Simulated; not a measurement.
## AlAsH3N, SMILES [NH]1[AlH][AsH]1: a ladder of basis sets

Computed with an electronic-structure code through its Python package.

Script `basis.py`:
```python
"""Basis-set convergence for AlAsH3N."""

import dft as az

GEOMETRY = """
N    -0.80917   -1.92012   -0.58921
Al    0.76571    1.21791   -1.55862
As    1.21942   -1.31221    2.19508
H    -2.59021   -1.31712   -0.06954
H     2.18260    2.82151   -3.71950
H    -0.68880    0.38890    3.65449
"""


def main() -> None:
    geometry = az.Crystal.molecule()
    for line in GEOMETRY.strip().splitlines():
        symbol, *xyz = line.split()
        geometry = geometry.atom(symbol, [float(v) for v in xyz])

    base = geometry.calculation().correlation("mp2")

    energies = {}
    for basis in ["cc-pVDZ", "cc-pVTZ"]:
        report = base.basis(gaussian=basis).run(threads=1).report
        size = report["n_frozen"] + report["n_occupied"][0] + report["n_virtual"][0]
        energies[basis] = (report["reference_energy_ev"] / 27.211386246, report["free_energy_ev"] / 27.211386246)
        print(f"{basis:14s} {size:4d} orbitals  reference {energies[basis][0]:14.6f} Ha  total {energies[basis][1]:14.6f} Ha")

    # two-point extrapolation: the basis-set error of the correlation energy falls as X^-3
    small, large = (energies[b][1] - energies[b][0] for b in ("cc-pVDZ", "cc-pVTZ"))
    limit = (3 ** 3 * large - 2 ** 3 * small) / (3 ** 3 - 2 ** 3)
    print(f"correlation energy: {small:.6f} and {large:.6f} Ha, extrapolated {limit:.6f} Ha")
    print(f"share caught by the larger set: {100 * large / limit:.1f} %")


if __name__ == "__main__":
    main()
```

Running `python basis.py` prints:
```text
cc-pVDZ          74 orbitals  reference   -2531.565103 Ha  total   -2531.896894 Ha
cc-pVTZ         149 orbitals  reference   -2531.661613 Ha  total   -2532.111318 Ha
correlation energy: -0.331790 and -0.449705 Ha, extrapolated -0.499354 Ha
share caught by the larger set: 90.1 %
```

Caveats:
- The input holds a mistake (lengths in bohr are read as angstrom), so what it prints is no property of AlAsH3N.
- The geometry is a force-field or estimated start, not a minimum of this method, and the last set is no limit. Much of the fall in a total is atomic energy, which cancels in bond and reaction energies.
- Inner cores stay frozen; a filled d shell under the valence of the heavier atoms is correlated with it.
- For Al to Cl the sets with a tight d function, cc-pV(X+d)Z, are usual.
- An extrapolation from small basis sets is rough.
- Finished in 60 s on 1 thread of Arm Neoverse V2, on a shared host, peak memory 0.47 GiB.
